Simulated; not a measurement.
# HgTe (rocksalt type): Wannier functions and tight-binding models, part 4 of 4

Where do the localised orbitals of HgTe (rocksalt type) sit, how far are they spread, and how do the settings change that? Plan: PBE, anion s p, 6×6×6; PBE, anion s p, 4×4×4; PBE, anion p, 6×6×6; PBE, all s p, disentangled, 6×6×6; PBE, metal d and anion p, 6×6×6; PBE, metal d, 6×6×6; r2SCAN, anion s p, 6×6×6; r2SCAN, metal d, 6×6×6 (level, trial orbitals, Wannier mesh).

Plane waves, PAW; no spin-orbit coupling unless a run is so named. Earlier steps stand in the parts before.

**8. r2SCAN, anion s p, 6×6×6**

The input, input.yaml:

```yaml
crystal:
  lattice:
    - [0.0, 3.0434522825, 3.0434522825]
    - [3.0434522825, 0.0, 3.0434522825]
    - [3.0434522825, 3.0434522825, 0.0]
  atoms:
    - { symbol: Hg, position: [0.0, 0.0, 0.0] }
    - { symbol: Te, position: [0.5, 0.5, 0.5] }
kpoints:
  mp_grid: { grid: [6, 6, 6] }
  band_path:
    path:
      - [[0.0, 0.0, 0.0], [0.5, 9.129665274031e-35, 0.5], [0.625, 0.25, 0.625]]
      - [[0.375, 0.375, 0.75], [0.0, 0.0, 0.0], [0.5, 0.5, 0.5], [0.5, 0.25, 0.75], [0.5, 9.129665274031e-35, 0.5]]
    npoints: 10
hamiltonian:
  xc: r2scan
scf:
  occupations: { method: fermi_dirac, width: 0.02 }
  n_extra_bands: 6
output:
  forces: false
  stress: false
  eigenvalues: true
  wannier:
    kmesh: [6, 6, 6]
    projections: [{ species: Te, l: s, shell: 5 }, { species: Te, l: p, shell: 5 }]
    minimise: true
    write_hr: true
    conv_tol: 1.0e-08
    max_iter: 3000
```

The run is started by

```sh
$ dft run input.yaml --threads 4 --pin off --max-ram 3686MiB --backend cpu --events-out ev --progress --plain --runs-dir out
```

The program printed (excerpt; [...] marks lines left out):

```text
Warning: RAYON_NUM_THREADS=4 ignored (pool sized by the plan → 4); use --threads N
scf.n_extra_bands = 6 over 18 filled bands (N_el = 36.0): the run solves 24 bands
[...]
Pseudopotentials: kind: paw
Pseudopotential: Hg, paw, valence charge 20, recommended cutoff 500 eV (meta_gga), Hg.paw
Pseudopotential: Te, paw, valence charge 16, recommended cutoff 500 eV (meta_gga), Te.paw
Functional definition: r2SCAN
[...]
Crystal: 2 atoms, lattice volume = 56.381 Å³
Basis set: ecut = 500 eV, 1459 PW (Γ), exchange–correlation on 128×128×128 points (64 copies of the dense FFT grid, shifted against one another)
Bands: 24, of which v1, the nominal top of the filled ones, is band 18 counted from 1 (17 counted from 0)
[...]
WARN: eigensolver did not converge (k=9): 1 band(s) unlocked after 20 sweeps at ethr=1.86e-12 eV (storage-precision floor; scheduled 1.00e-12 eV) (lowest unlocked band 23, counted from 0; max residual 3.92e-6 eV among the unlocked bands, 3.92e-6 eV over every band; other slots of this [...]
WARN: eigensolver did not converge in 2 slots of this pass, the one above among them; of largest residual over every band (k=12): 1 band(s) unlocked (lowest unlocked band 23, counted from 0; max residual 1.84e-5 eV among the unlocked bands, 1.84e-5 eV over every band); of lowest unlocked [...]
NSCF: frozen V_eff on 19 k-points
the Wannier pass solved 19 of the 216 points of its mesh, and has the states at the others by symmetry: states obtained by the crystal's operations at points that were solved too leave a residual of 5.68e-13 eV (read by the count's bands and the next), within 4.17e-6 eV
SCF converged after 7 iterations
Free energy (F): -20822.779498 eV
[...]
E sigma→0 (E₀):  -20822.777790 eV
Entropy (-TS):   -0.003417 eV (-1.708 meV/atom)
Fermi energy:    11.107037 eV
[...]
--- Band table (eV; the first three rows and the last of 16) ---
[... band rows left out ...]
[...]
Wannier search: line search 1 of at most 3000: gauge-dependent spread (as the search counts it) 2.2092827 Å², largest recent change 4.2e-1 Å² and fall left 1.3e-3 Å² against conv_tol 1.0e-8 Å², 0 stops escaped
```

Wall time 5.2 s (4 threads of Arm Neoverse V1, shared host); peak memory 0.5 GiB.

The eigensolver's warning concerns residuals under 0.0001 eV, too small to move the results.

wannier.win names the bands that the functions span: 10, combinations of 16-19 (counted from 1; 18 are filled by count, though the bands overlap). Combinations are drawn from entangled bands, so such a model needn't follow any one band.

The head of wannier.spreads.toml:

```toml
omega_i_ang2 = 13.763082285923872
omega_d_ang2 = 0.009849555636466919
omega_od_ang2 = 1.2627961534595862
omega_total_ang2 = 15.035727995019926
least_projectability = 0.6225639343718002
b_vectors_match_mmn = true
n_iter = 31
converged = true
rejected_fitted_steps = 1
```

The functions (centres in Å, on-site energies from the highest level of the last filled band):

```csv
n,x,y,z,spread (Å²),on-site (eV),nearest atoms,distance (Å)
1,2.744,3.343,3.343,3.759,-4.993,Te2,0.52
2,3.343,2.744,3.343,3.759,-4.993,Te2,0.52
3,2.744,2.744,2.744,3.759,-4.993,Te2,0.52
4,3.343,3.343,2.744,3.759,-4.993,Te2,0.52
```

Along the path each interpolated band stays within 0.01, 0.83, 0.60, 0.61 eV of the nearest computed level, from the lowest band up.

**9. r2SCAN, metal d, 6×6×6**

Edit input.yaml of step 8 so:

```diff
@@ -26,3 +26,3 @@
     kmesh: [6, 6, 6]
-    projections: [{ species: Te, l: s, shell: 5 }, { species: Te, l: p, shell: 5 }]
+    projections: [{ species: Hg, l: d, shell: 5 }]
     minimise: true
@@ -31 +31,5 @@
     max_iter: 3000
+  write_density: true
+  write_potential: true
+  elf: true
+  volumetric_format: npy
```

The run is started by

```sh
$ dft run input.yaml --threads 4 --pin off --max-ram 3686MiB --backend cpu --events-out ev --progress --plain --runs-dir out
```

The program printed (excerpt; [...] marks lines left out):

```text
Warning: RAYON_NUM_THREADS=4 ignored (pool sized by the plan → 4); use --threads N
scf.n_extra_bands = 6 over 18 filled bands (N_el = 36.0): the run solves 24 bands
[...]
[... 4 set-up lines as earlier in the session ...]
[...]
Crystal: 2 atoms, lattice volume = 56.381 Å³
Basis set: ecut = 500 eV, 1459 PW (Γ), exchange–correlation on 128×128×128 points (64 copies of the dense FFT grid, shifted against one another)
Bands: 24, of which v1, the nominal top of the filled ones, is band 18 counted from 1 (17 counted from 0)
[...]
WARN: eigensolver did not converge (k=9): 1 band(s) unlocked after 20 sweeps at ethr=1.86e-12 eV (storage-precision floor; scheduled 1.00e-12 eV) (lowest unlocked band 23, counted from 0; max residual 3.92e-6 eV among the unlocked bands, 3.92e-6 eV over every band; other slots of this [...]
WARN: eigensolver did not converge in 2 slots of this pass, the one above among them; of largest residual over every band (k=12): 1 band(s) unlocked (lowest unlocked band 23, counted from 0; max residual 1.84e-5 eV among the unlocked bands, 1.84e-5 eV over every band); of lowest unlocked [...]
the Wannier pass solved 19 of the 216 points of its mesh, and has the states at the others by symmetry: states obtained by the crystal's operations at points that were solved too leave a residual of 5.17e-13 eV (read by the count's bands and the next), within 4.17e-6 eV
SCF converged after 7 iterations
Free energy (F): -20822.779498 eV
[...]
E sigma→0 (E₀):  -20822.777790 eV
Entropy (-TS):   -0.003417 eV (-1.708 meV/atom)
Fermi energy:    11.107037 eV
[...]
--- Band table (eV; the first three rows and the last of 16) ---
[... band rows left out ...]
[...]
Wannier search: line search 1 of at most 3000: gauge-dependent spread (as the search counts it) 0.2199705 Å², largest recent change 2.0e-2 Å² and fall left 8.7e-6 Å² against conv_tol 1.0e-8 Å², 0 stops escaped
```

Wall time 3.9 s (4 threads of Arm Neoverse V1, shared host); peak memory 0.49 GiB.

The eigensolver's warning concerns residuals under 0.0001 eV, too small to move the results.

wannier.win names the bands that the functions span: 11-15 (counted from 1; 18 are filled by count, though the bands overlap).

The head of wannier.spreads.toml:

```toml
omega_i_ang2 = 7.830554106440964
omega_d_ang2 = 0.00000000000000000000000036010389354512277
omega_od_ang2 = 0.21575641516817376
omega_total_ang2 = 8.046310521609138
least_projectability = 0.7381069295065302
b_vectors_match_mmn = true
n_iter = 27
converged = true
rejected_fitted_steps = 1
```

The functions (centres in Å, on-site energies from the highest level of the last filled band):

```
n      x      y      z  spread (Å²)  on-site (eV)  nearest atoms  distance (Å)
1  0.000  0.000  0.000        2.302        -7.297            Hg1          0.00
2  0.000  0.000  0.000        1.147        -7.177            Hg1          0.00
3  0.000  0.000  0.000        1.147        -7.177            Hg1          0.00
4  0.000  0.000  0.000        2.303        -7.297            Hg1          0.00
5  0.000  0.000  0.000        1.147        -7.177            Hg1          0.00
```

Along the path each interpolated band stays within 0.01, 0.01, 0.01, 0.00, 0.06 eV of the nearest computed level, from the lowest band up.

**10. Comparison**

| run | functions | total spread (Å²) | invariant part (Å²) | mean spread (Å²) | largest miss of a band (eV) | time |
| --- | --- | --- | --- | --- | --- | --- |
| PBE, anion s p, 6×6×6 | 4 | 15.352 | 14.085 | 3.838 | 0.80 | 2.9 s |
| PBE, anion s p, 4×4×4 | 4 | 13.264 | 12.024 | 3.316 | 1.04 | 1.9 s |
| PBE, anion p, 6×6×6 | 3 | 14.218 | 14.004 | 4.739 | 0.78 | 2.8 s |
| PBE, all s p, disentangled, 6×6×6 | 8 | 25.359 | 21.806 | 3.170 | 1.73 | 7.4 s |
| PBE, metal d and anion p, 6×6×6 | 8 | 15.057 | 14.386 | 1.882 | 0.78 | 3.3 s |
| PBE, metal d, 6×6×6 | 5 | 8.202 | 7.966 | 1.640 | 0.06 | 2 s |
| r2SCAN, anion s p, 6×6×6 | 4 | 15.036 | 13.763 | 3.759 | 0.83 | 5.2 s |
| r2SCAN, metal d, 6×6×6 | 5 | 8.046 | 7.831 | 1.609 | 0.06 | 3.9 s |

**11. What came out**

The summary covers parts 1 to 4.

| quantity | value |
| --- | --- |
| total spread, PBE, anion s p, 6×6×6 | 15.35 Å² over 4 functions |
| total spread, PBE, anion s p, 4×4×4 | 13.26 Å² over 4 functions |
| total spread, PBE, anion p, 6×6×6 | 14.22 Å² over 3 functions |
| total spread, PBE, all s p, disentangled, 6×6×6 | 25.36 Å² over 8 functions |
| total spread, PBE, metal d and anion p, 6×6×6 | 15.06 Å² over 8 functions |
| total spread, PBE, metal d, 6×6×6 | 8.20 Å² over 5 functions |
| total spread, r2SCAN, anion s p, 6×6×6 | 15.04 Å² over 4 functions |
| total spread, r2SCAN, metal d, 6×6×6 | 8.05 Å² over 5 functions |
| centres of the first set | 0.52 Å from the nearest atom |

In words: With PBE, anion s p, 6×6×6 the 4 functions move off the atoms, with a mean spread of 3.84 Å²; 92 % of the total is gauge invariant. The total spread goes from 13.26 Å² on 4×4×4 to 15.35 Å² on 6×6×6: finite differences in k understate it on coarse meshes, while the largest miss of a band goes from 1.04 to 0.80 eV. On one set and mesh the functional gives 15.35 (PBE), 15.04 (r2SCAN) Å². The disentangled models miss some band by up to 1.7 eV, which may lie outside their frozen windows.
